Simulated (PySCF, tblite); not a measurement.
# C7H7NO: protonation, NMR shifts, part 3 of 4

tblite 0.8.0 and PySCF 2.14.0. Atoms count from 0. The steps go on from the part before.

### Step 19. Geometry optimisation at PBE0-D3(BJ)/def2-SVP

This step treats C7H8NO+, `[NH2+]=C1C=CC(C=O)C=C1`.

What the job is given:

```
{"job": {"xc": "PBE0", "basis": "def2-SVP", "d3": "d3bj", "grid": 1, "kind": "geom"}, "charge": 1, "multiplicity": 1}
N      2.649357    -0.491747    -0.027779
C      1.382642    -0.153794     0.083475
C      0.538652    -0.792358     1.043950
C     -0.763110    -0.463497     1.149738
C     -1.400546     0.533714     0.275262
C     -2.629319    -0.070964    -0.501342
O     -3.079316    -1.138858    -0.284645
C     -0.481564     1.192780    -0.666103
C      0.820179     0.857176    -0.757231
H      3.051683    -1.210027     0.558552
H      3.254941    -0.046812    -0.703598
H      0.968778    -1.545236     1.687562
H     -1.399248    -0.964389     1.865246
H     -3.012854     0.630693    -1.255171
H     -0.891301     1.956640    -1.311346
H      1.466484     1.351136    -1.467731
H     -1.919856     1.288790     0.886590
```

Output:

```text
step   0  E = -400.52492276  max force = 0.010802
step   1  E = -400.52674150  max force = 0.002127
step   2  E = -400.52681275  max force = 0.000560
step   3  E = -400.52682165  max force = 0.000293
optimisation converged
```

Wall time 76 s (1 thread of Arm Neoverse N1, shared host); peak memory 0.91 GiB.

Relaxation path:

| step | energy from step 0 (eV) | largest force component (eV/Å) |
| --- | --- | --- |
| 0 | 0.0000 | 0.5555 |
| 1 | -0.0495 | 0.1094 |
| 2 | -0.0514 | 0.0288 |
| 3 | -0.0517 | 0.0151 |

Distances of close pairs at the start and the end, largest changes first:

| bond | before (Å) | after (Å) | change (Å) |
| --- | --- | --- | --- |
| C5–H13 | 1.099 | 1.116 | +0.017 |
| C4–C5 | 1.574 | 1.559 | -0.015 |
| C4–H16 | 1.102 | 1.116 | +0.015 |
| C7–H14 | 1.081 | 1.095 | +0.014 |
| C2–H11 | 1.080 | 1.093 | +0.013 |
| C3–H12 | 1.081 | 1.093 | +0.013 |
| C8–H15 | 1.080 | 1.092 | +0.012 |
| C1–C2 | 1.429 | 1.440 | +0.011 |

The final coordinates are the input of the step that follows.

| at the end point | value |
| --- | --- |
| point group (found at 0.08 Å tolerance) | C1 |
| rotational constants (GHz, main isotopes) | 3.977, 1.075, 0.910 |

### Step 20. Single point (C7H8NO+, [NH2+]=C1C=CC(C=O)C=C1): wB97X-D3(BJ)/def2-TZVP

Geometry: PBE0-D3(BJ)/def2-SVP.

What the job is given:

```
{"job": {"kind": "sp", "xc": "wB97X", "basis": "def2-TZVP", "d3": "d3bj", "grid": 2}, "charge": 1, "multiplicity": 1}
N      2.682877    -0.429886     0.049449
C      1.401205    -0.140823     0.102406
C      0.542837    -0.829415     1.031358
C     -0.775784    -0.545145     1.073426
C     -1.391660     0.484296     0.214486
C     -2.700985    -0.019858    -0.465841
O     -3.215694    -1.048787    -0.170426
C     -0.469292     1.148231    -0.727386
C      0.848228     0.855537    -0.778992
H      3.092790    -1.131457     0.658572
H      3.305681     0.034887    -0.604109
H      0.971011    -1.596218     1.681263
H     -1.437355    -1.096984     1.746441
H     -3.122192     0.684754    -1.221409
H     -0.879073     1.906824    -1.401796
H      1.507266     1.363901    -1.486583
H     -1.802909     1.279257     0.881763
```

Output:

```text
coarse grid: 14712 points
cycle   1  E = -401.4139918356  dE =  2.367e+00  |g| = 8.800e-01  |ddm| = 3.386e+00
cycle   2  E = -401.2822461077  dE =  1.317e-01  |g| = 1.323e+00  |ddm| = 2.058e+00
cycle   3  E = -401.5934833943  dE = -3.112e-01  |g| = 7.566e-02  |ddm| = 1.346e+00
cycle   4  E = -401.5948933769  dE = -1.410e-03  |g| = 5.107e-02  |ddm| = 1.497e-01
cycle   5  E = -401.5955344130  dE = -6.410e-04  |g| = 1.247e-02  |ddm| = 5.844e-02
cycle   6  E = -401.5955936734  dE = -5.926e-05  |g| = 5.426e-03  |ddm| = 2.455e-02
cycle   7  E = -401.5956081774  dE = -1.450e-05  |g| = 2.053e-03  |ddm| = 1.064e-02
cycle   8  E = -401.5956109464  dE = -2.769e-06  |g| = 5.788e-04  |ddm| = 6.398e-03
final grid: 143632 points
cycle   9  E = -401.5716186512  dE = -6.108e-05  |g| = 4.973e-03  |ddm| = 6.497e-02
cycle  10  E = -401.5716172039  dE =  1.447e-06  |g| = 6.033e-03  |ddm| = 9.141e-03
cycle  11  E = -401.5716232143  dE = -6.010e-06  |g| = 6.236e-04  |ddm| = 4.619e-03
cycle  12  E = -401.5716232905  dE = -7.618e-08  |g| = 2.655e-04  |ddm| = 8.121e-04
cycle  13  E = -401.5716233095  dE = -1.897e-08  |g| = 6.160e-05  |ddm| = 3.269e-04
cycle  14  E = -401.5716233107  dE = -1.245e-09  |g| = 2.711e-05  |ddm| = 1.105e-04
converged SCF energy = -401.5716233107
```

It took 58 s on 1 thread of Arm Neoverse N1, shared host; peak memory 1.4 GiB.

### Step 21. Single point (C7H8NO+, [NH2+]=C1C=CC(C=O)C=C1): wB97X-D3(BJ)/def2-TZVP in 1,4-dioxane

Geometry: PBE0-D3(BJ)/def2-SVP.

The job, as its differences from that of step 20:

```diff
@@ -1,2 +1,2 @@
-{"job": {"kind": "sp", "xc": "wB97X", "basis": "def2-TZVP", "d3": "d3bj", "grid": 2}, "charge": 1, "multiplicity": 1}
+{"job": {"kind": "sp", "xc": "wB97X", "basis": "def2-TZVP", "d3": "d3bj", "grid": 2, "solvent": "1,4-dioxane"}, "charge": 1, "multiplicity": 1}
 N      2.682877    -0.429886     0.049449
```

Output:

```text
final grid: 143632 points
cycle   1  E = -401.6234278792  dE = -5.601e-04  |g| = 2.761e-02  |ddm| = 2.258e-01
cycle   2  E = -401.6233958503  dE =  3.203e-05  |g| = 3.388e-02  |ddm| = 7.551e-02
cycle   3  E = -401.6235895570  dE = -1.937e-04  |g| = 2.750e-03  |ddm| = 2.444e-02
cycle   4  E = -401.6235937382  dE = -4.181e-06  |g| = 1.937e-03  |ddm| = 1.193e-02
cycle   5  E = -401.6235950481  dE = -1.310e-06  |g| = 4.010e-04  |ddm| = 4.525e-03
cycle   6  E = -401.6235952253  dE = -1.772e-07  |g| = 2.027e-04  |ddm| = 1.999e-03
cycle   7  E = -401.6235952566  dE = -3.124e-08  |g| = 6.841e-05  |ddm| = 8.113e-04
cycle   8  E = -401.6235952602  dE = -3.654e-09  |g| = 1.951e-05  |ddm| = 2.872e-04
converged SCF energy = -401.6235952602
```

Wall time 59 s (1 thread of Arm Neoverse N1, shared host); peak memory 1.7 GiB.

### Step 22. Relaxing the molecule with GFN2-xTB

This step treats C7H8NO+, `[NH3+]c1ccc(C=O)cc1`.

What the job is given:

```
{"job": {"kind": "relax", "xc": "GFN2-xTB", "basis": "xTB"}, "charge": 1, "multiplicity": 1}
N      2.802300    -0.309000     0.145900
C      1.420900    -0.138300     0.058400
C      0.593600    -0.925600     0.903700
C     -0.797700    -0.770100     0.784200
C     -1.372600     0.112500    -0.094500
C     -2.838500     0.247100    -0.209200
O     -3.625300    -0.369100     0.448000
C     -0.511700     0.890900    -0.912400
C      0.863000     0.751500    -0.833300
H      3.171900    -0.798100     0.944000
H      3.374700     0.382100    -0.291100
H      1.004000    -1.631000     1.611900
H     -1.476400    -1.373000     1.451200
H     -3.165300     0.998300    -0.968500
H     -0.967000     1.605800    -1.629500
H      1.496000     1.362500    -1.452800
H      2.894300    -1.085300    -0.515300
```

Output:

```text
step      E/eV     max force
  0    -695.22051    3.998
  1    -695.55878    1.719
  2    -695.67315    1.229
  3    -695.73273    0.631
  4    -695.76712    0.546
  5    -695.79104    0.354
  6    -695.79952    0.388
  7    -695.80398    0.256
  8    -695.80786    0.224
  9    -695.81430    0.153
 10    -695.81729    0.142
 11    -695.82089    0.128
 12    -695.82308    0.097
 13    -695.82486    0.083
 14    -695.82597    0.070
 15    -695.82685    0.076
 16    -695.82772    0.075
 17    -695.82884    0.087
 18    -695.83001    0.079
 19    -695.83080    0.054
 20    -695.83117    0.046
 21    -695.83139    0.032
 22    -695.83158    0.038
 23    -695.83175    0.033
 24    -695.83196    0.039
 25    -695.83225    0.051
 26    -695.83267    0.060
 27    -695.83308    0.059
 28    -695.83334    0.033
 29    -695.83349    0.027
 30    -695.83364    0.033
 31    -695.83384    0.039
 32    -695.83406    0.038
 33    -695.83427    0.041
 34    -695.83450    0.039
 35    -695.83479    0.050
 36    -695.83513    0.064
 37    -695.83541    0.055
 38    -695.83558    0.034
 39    -695.83568    0.024
 40    -695.83576    0.020
 41    -695.83581    0.015
 42    -695.83583    0.009
 43    -695.78765    1.031
 44    -695.82403    0.475
 45    -695.83373    0.321
 46    -695.83514    0.180
 47    -695.83592    0.054
 48    -695.83600    0.049
 49    -695.83606    0.028
 50    -695.83608    0.016
 51    -695.83610    0.012
 52    -695.83611    0.006
```

Relaxation path: (not every step is listed) (the energy doesn't fall at every step)

| step | energy from step 0 (eV) | largest force (eV/Å) |
| --- | --- | --- |
| 0 | 0.0000 | 3.9981 |
| 1 | -0.3383 | 1.7189 |
| 2 | -0.4526 | 1.2292 |
| 3 | -0.5122 | 0.6314 |
| 4 | -0.5466 | 0.5457 |
| 5 | -0.5705 | 0.3545 |
| 6 | -0.5790 | 0.3875 |
| 7 | -0.5835 | 0.2562 |
| 8 | -0.5874 | 0.2235 |
| 11 | -0.6004 | 0.1281 |
| 14 | -0.6055 | 0.0701 |
| 17 | -0.6083 | 0.0874 |
| 20 | -0.6107 | 0.0456 |
| 23 | -0.6112 | 0.0327 |
| 26 | -0.6122 | 0.0600 |
| 29 | -0.6130 | 0.0267 |
| 32 | -0.6136 | 0.0385 |
| 35 | -0.6143 | 0.0497 |
| 38 | -0.6151 | 0.0338 |
| 41 | -0.6153 | 0.0146 |
| 44 | -0.6035 | 0.4747 |
| 47 | -0.6154 | 0.0541 |
| 48 | -0.6155 | 0.0487 |
| 49 | -0.6155 | 0.0280 |
| 50 | -0.6156 | 0.0156 |
| 51 | -0.6156 | 0.0119 |
| 52 | -0.6156 | 0.0058 |

Distances of close pairs at the start and the end, largest changes first:

| bond | before (Å) | after (Å) | change (Å) |
| --- | --- | --- | --- |
| N0–C1 | 1.395 | 1.485 | +0.091 |
| C3–H12 | 1.127 | 1.080 | -0.047 |
| C1–C2 | 1.421 | 1.385 | -0.036 |
| N0–H10 | 0.998 | 1.030 | +0.032 |
| C7–H14 | 1.110 | 1.079 | -0.031 |
| C4–C7 | 1.420 | 1.392 | -0.028 |
| N0–H9 | 1.006 | 1.030 | +0.023 |
| C3–C4 | 1.372 | 1.394 | +0.022 |

The next job starts from the end point, and lists it.

### Step 23. Infrared spectrum with GFN2-xTB

What the job is given:

```
{"job": {"kind": "ir", "xc": "GFN2-xTB", "basis": "xTB"}, "charge": 1, "multiplicity": 1}
N      2.837633    -0.388589     0.093433
C      1.365762    -0.199750     0.027261
C      0.554325    -0.949265     0.862258
C     -0.816221    -0.779211     0.786583
C     -1.364308     0.131783    -0.114658
C     -2.844643     0.285657    -0.168855
O     -3.597622    -0.341891     0.517069
C     -0.530347     0.877291    -0.943112
C      0.842966     0.712720    -0.874834
H      3.087413    -0.877214     0.964885
H      3.322937     0.519110     0.063732
H      0.975651    -1.655481     1.561935
H     -1.482496    -1.344917     1.420298
H     -3.192788     1.033246    -0.902025
H     -0.951219     1.584895    -1.640498
H      1.490911     1.289734    -1.517215
H      3.168041    -0.953665    -0.702859
```

Output:

```text
mode    cm-1     km/mol
  1     -19.2      0.14
  2      71.0      0.14
  3     140.6     29.93
  4     184.1      7.86
  5     299.0      4.19
  6     328.6     14.54
  7     370.7      0.03
  8     393.9      2.22
  9     457.4     23.14
 10     582.2      4.10
 11     603.9      0.24
 12     652.8      0.20
 13     741.5     18.50
 14     790.5     20.00
 15     850.8     56.94
 16     860.8      0.11
 17     912.3      0.38
 18     927.9      8.68
 19     931.7     25.03
 20     937.7      0.10
 21     970.5     62.35
 22    1001.1      2.46
 23    1125.6      7.69
 24    1145.5      1.93
 25    1170.3     30.04
 26    1213.7     64.97
 27    1249.4      5.99
 28    1321.6     13.03
 29    1349.7     28.35
 30    1358.4    252.67
 31    1412.7     69.35
 32    1414.6     38.74
 33    1426.2     59.66
 34    1448.9      0.21
 35    1569.6     18.59
 36    1590.3      5.13
 37    1770.3    226.26
 38    2818.4     69.93
 39    3086.7      4.27
 40    3091.0      2.47
 41    3103.6      4.15
 42    3105.8      0.45
 43    3202.6     98.20
 44    3224.1     85.47
 45    3231.6     62.86
ZPE 349.661  H(298)-E 374.943  G(298)-E 261.744 kJ/mol  S 379.67 J/(mol K)
```

The strongest bands and the atoms that carry them (share of the mass-weighted mode):

| cm⁻¹ | km/mol | atoms |
| --- | --- | --- |
| 1214 | 65.0 | C4 38 %, H15 11 % |
| 1358 | 252.7 | H9 30 %, H10 29 %, H16 26 %, N0 15 % |
| 1413 | 69.3 | H10 38 %, H9 26 % |
| 1770 | 226.3 | C5 57 %, O6 41 % |
| 2818 | 69.9 | H13 93 % |
| 3203 | 98.2 | H16 80 % |
| 3224 | 85.5 | H9 57 %, H10 35 % |
| 3232 | 62.9 | H10 50 %, H9 34 %, H16 14 % |

### Step 24. Geometry optimisation at PBE0-D3(BJ)/def2-SVP

This step treats C₇H₈NO+, `[NH3+]c1ccc(C=O)cc1`.

The job, as its differences from that of step 23:

```diff
@@ -1,2 +1,2 @@
-{"job": {"kind": "ir", "xc": "GFN2-xTB", "basis": "xTB"}, "charge": 1, "multiplicity": 1}
+{"job": {"xc": "PBE0", "basis": "def2-SVP", "d3": "d3bj", "grid": 1, "kind": "geom"}, "charge": 1, "multiplicity": 1}
 N      2.837633    -0.388589     0.093433
```

Output:

```text
step   0  E = -400.53490157  max force = 0.011693
step   1  E = -400.53628263  max force = 0.002725
step   2  E = -400.53630012  max force = 0.001037
step   3  E = -400.53628583  max force = 0.001574
step   4  E = -400.53630626  max force = 0.000465
step   5  E = -400.53630556  max force = 0.000531
step   6  E = -400.53630917  max force = 0.000111
optimisation converged
```

Wall time 2.2 min (1 thread of Arm Neoverse N1, shared host); peak memory 0.69 GiB.

Step by step:

| step | energy from step 0 (eV) | largest force component (eV/Å) |
| --- | --- | --- |
| 0 | 0.0000 | 0.6013 |
| 1 | -0.0376 | 0.1401 |
| 2 | -0.0381 | 0.0533 |
| 3 | -0.0377 | 0.0809 |
| 4 | -0.0382 | 0.0239 |
| 5 | -0.0382 | 0.0273 |
| 6 | -0.0383 | 0.0057 |

Distances of close pairs at the start and the end, largest changes first:

| bond | before (Å) | after (Å) | change (Å) |
| --- | --- | --- | --- |
| C7–H14 | 1.079 | 1.093 | +0.014 |
| C2–H11 | 1.080 | 1.094 | +0.014 |
| C8–H15 | 1.080 | 1.093 | +0.014 |
| C5–H13 | 1.103 | 1.117 | +0.013 |
| C3–H12 | 1.080 | 1.093 | +0.013 |
| N0–C1 | 1.485 | 1.476 | -0.009 |
| C7–C8 | 1.385 | 1.392 | +0.008 |
| C4–C5 | 1.489 | 1.497 | +0.007 |

The next job starts from the end point, and lists it.

| at the end point | value |
| --- | --- |
| point group (found at 0.08 Å tolerance) | Cs |
| rotational constants (GHz, main isotopes) | 4.907, 0.976, 0.818 |

### Step 25. Single point (C₇H₈NO+, [NH3+]c1ccc(C=O)cc1): wB97X-D3(BJ)/def2-TZVP

Geometry: PBE0-D3(BJ)/def2-SVP.

What the job is given:

```
{"job": {"kind": "sp", "xc": "wB97X", "basis": "def2-TZVP", "d3": "d3bj", "grid": 2}, "charge": 1, "multiplicity": 1}
N      2.826525    -0.363556     0.112968
C      1.362340    -0.193166     0.031970
C      0.556681    -0.967400     0.860359
C     -0.820518    -0.803488     0.775017
C     -1.362139     0.119051    -0.124937
C     -2.849869     0.267231    -0.192156
O     -3.589429    -0.381048     0.493629
C     -0.527972     0.883444    -0.943601
C      0.854355     0.732430    -0.871758
H      3.080202    -1.058796     0.826959
H      3.303529     0.514950     0.362288
H      0.984347    -1.688207     1.563574
H     -1.503475    -1.383669     1.400689
H     -3.225218     1.021899    -0.924911
H     -0.959301     1.603326    -1.644500
H      1.509787     1.328851    -1.512198
H      3.226877    -0.685932    -0.780115
```

Output:

```text
coarse grid: 14712 points
cycle   1  E = -401.3897080391  dE =  2.462e+00  |g| = 9.142e-01  |ddm| = 3.582e+00
cycle   2  E = -401.2940851653  dE =  9.562e-02  |g| = 1.305e+00  |ddm| = 3.289e+00
cycle   3  E = -401.6013875242  dE = -3.073e-01  |g| = 1.035e-01  |ddm| = 2.275e+00
cycle   4  E = -401.6032733262  dE = -1.886e-03  |g| = 8.103e-02  |ddm| = 1.775e-01
cycle   5  E = -401.6048192598  dE = -1.546e-03  |g| = 1.294e-02  |ddm| = 8.998e-02
cycle   6  E = -401.6049067549  dE = -8.750e-05  |g| = 6.025e-03  |ddm| = 4.166e-02
cycle   7  E = -401.6049236261  dE = -1.687e-05  |g| = 2.800e-03  |ddm| = 1.534e-02
cycle   8  E = -401.6049279474  dE = -4.321e-06  |g| = 6.635e-04  |ddm| = 1.101e-02
final grid: 143632 points
cycle   9  E = -401.5793487231  dE = -6.406e-05  |g| = 5.215e-03  |ddm| = 6.615e-02
cycle  10  E = -401.5793470744  dE =  1.649e-06  |g| = 6.346e-03  |ddm| = 1.091e-02
cycle  11  E = -401.5793537480  dE = -6.674e-06  |g| = 6.538e-04  |ddm| = 6.485e-03
cycle  12  E = -401.5793538259  dE = -7.787e-08  |g| = 2.954e-04  |ddm| = 8.003e-04
cycle  13  E = -401.5793538493  dE = -2.348e-08  |g| = 6.797e-05  |ddm| = 3.592e-04
cycle  14  E = -401.5793538514  dE = -2.081e-09  |g| = 3.156e-05  |ddm| = 1.428e-04
converged SCF energy = -401.5793538514
```

It took 66 s on 1 thread of Arm Neoverse N1, shared host; peak memory 1.5 GiB.

### Step 26. Single point (C₇H₈NO+, [NH3+]c1ccc(C=O)cc1): wB97X-D3(BJ)/def2-TZVP in 1,4-dioxane

Geometry: PBE0-D3(BJ)/def2-SVP.

The job, as its differences from that of step 25:

```diff
@@ -1,2 +1,2 @@
-{"job": {"kind": "sp", "xc": "wB97X", "basis": "def2-TZVP", "d3": "d3bj", "grid": 2}, "charge": 1, "multiplicity": 1}
+{"job": {"kind": "sp", "xc": "wB97X", "basis": "def2-TZVP", "d3": "d3bj", "grid": 2, "solvent": "1,4-dioxane"}, "charge": 1, "multiplicity": 1}
 N      2.826525    -0.363556     0.112968
```

Output:

```text
final grid: 143632 points
cycle   1  E = -401.6409102898  dE = -1.574e-03  |g| = 3.464e-02  |ddm| = 3.149e-01
cycle   2  E = -401.6409679030  dE = -5.761e-05  |g| = 3.579e-02  |ddm| = 1.074e-01
cycle   3  E = -401.6412168533  dE = -2.490e-04  |g| = 5.019e-03  |ddm| = 3.378e-02
cycle   4  E = -401.6412244477  dE = -7.594e-06  |g| = 3.208e-03  |ddm| = 1.542e-02
cycle   5  E = -401.6412277793  dE = -3.332e-06  |g| = 5.941e-04  |ddm| = 5.970e-03
cycle   6  E = -401.6412280302  dE = -2.509e-07  |g| = 2.492e-04  |ddm| = 3.202e-03
cycle   7  E = -401.6412280767  dE = -4.646e-08  |g| = 8.048e-05  |ddm| = 1.196e-03
cycle   8  E = -401.6412280822  dE = -5.575e-09  |g| = 3.175e-05  |ddm| = 3.806e-04
converged SCF energy = -401.6412280822
```

It took 51 s on 1 thread of Arm Neoverse N1, shared host; peak memory 1.7 GiB.

### Step 27. Protonation: wB97X-D3(BJ)/def2-TZVP

This step combines the energies above: geometries from PBE0-D3(BJ)/def2-SVP, zero-point and thermal terms from GFN2-xTB.

What the job is given:

```
{"job": {"kind": "pa", "geom": {"xc": "PBE0", "basis": "def2-SVP", "d3": "d3bj", "grid": 1}, "level": {"xc": "wB97X", "basis": "def2-TZVP", "d3": "d3bj", "solvents": ["1,4-dioxane"]}}, "charge": 0, "multiplicity": 1}
N      2.786077    -0.302858     0.151213
C      1.431609    -0.146997     0.081423
C      0.576170    -0.917938     0.900468
C     -0.795254    -0.784766     0.804796
C     -1.369369     0.116321    -0.105804
C     -2.827508     0.248806    -0.200461
O     -3.625738    -0.374965     0.459054
C     -0.523156     0.881859    -0.917378
C      0.853980     0.758352    -0.832029
H      3.181229    -0.795405     0.938730
H      3.381615     0.386022    -0.284221
H      1.012500    -1.624332     1.612010
H     -1.465185    -1.375363     1.434572
H     -3.172752     1.000182    -0.959659
H     -0.959553     1.588866    -1.629959
H      1.502378     1.360597    -1.473826
```

Output (the driver's rows laid out field by field):

```text
protonation site by site, wB97X-D3(BJ)/def2-TZVP // PBE0-D3(BJ)/def2-SVP

row 1
  formula                 C7H8NO
  charge                  1
  multiplicity            1
  smiles                  [NH2+]=C1C=CC(=CO)C=C1
  kept                    yes
  pieces                  1
  point_group             Cs
  atom                    6
  element                 O
  electronic              948.67
  enthalpy                922.86
  free_energy             890.07
  solution                1,4-dioxane 996.28
  share_gas               1.0
  share_solution          1,4-dioxane 0.999

row 2
  formula                 C7H8NO
  charge                  1
  multiplicity            1
  smiles                  [NH2+]=C1C=CC(C=O)=CC1
  kept                    yes
  pieces                  1
  point_group             C1
  atom                    2
  element                 C
  electronic              865.1
  enthalpy                844.02
  free_energy             814.01
  solution                1,4-dioxane 936.85
  share_gas               4.73e-14
  share_solution          1,4-dioxane 3.872e-11

row 3
  formula                 C7H8NO
  charge                  1
  multiplicity            1
  smiles                  [NH2+]=C1C=CC(C=O)C=C1
  kept                    yes
  pieces                  1
  point_group             C1
  atom                    4
  element                 C
  electronic              868.28
  enthalpy                845.9
  free_energy             815.22
  solution                1,4-dioxane 933.07
  share_gas               7.706e-14
  share_solution          1,4-dioxane 8.427e-12

row 4
  formula                 C7H8NO
  charge                  1
  multiplicity            1
  smiles                  [NH3+]c1ccc(C=O)cc1
  kept                    yes
  pieces                  1
  point_group             Cs
  atom                    0
  element                 N
  electronic              888.58
  enthalpy                863.12
  free_energy             835.29
  solution                1,4-dioxane 979.14
  share_gas               2.529e-10
  share_solution          1,4-dioxane 0.0009926
```

Hardware: 1 thread of Arm Neoverse N1, shared host; peak memory 1.7 GiB.

Energy given off on adding a proton (kJ/mol, gas phase, 298 K for the thermal columns):

| site | product | electronic | enthalpy | free energy |
| --- | --- | --- | --- | --- |
| O6 | [NH2+]=C1C=CC(=CO)C=C1 | 948.7 | 922.9 | 890.1 |
| C2 | [NH2+]=C1C=CC(C=O)=CC1 | 865.1 | 844.0 | 814.0 |
| C4 | [NH2+]=C1C=CC(C=O)C=C1 | 868.3 | 845.9 | 815.2 |
| N0 | [NH3+]c1ccc(C=O)cc1 | 888.6 | 863.1 | 835.3 |

Free energies in a continuum (kJ/mol, same sign; the bare proton is left unsolvated, so these are no solution acidities or basicities): 1,4-dioxane: O6 996.3, C2 936.9, C4 933.1, N0 979.1.

(Part 3 of 4 ends here.)
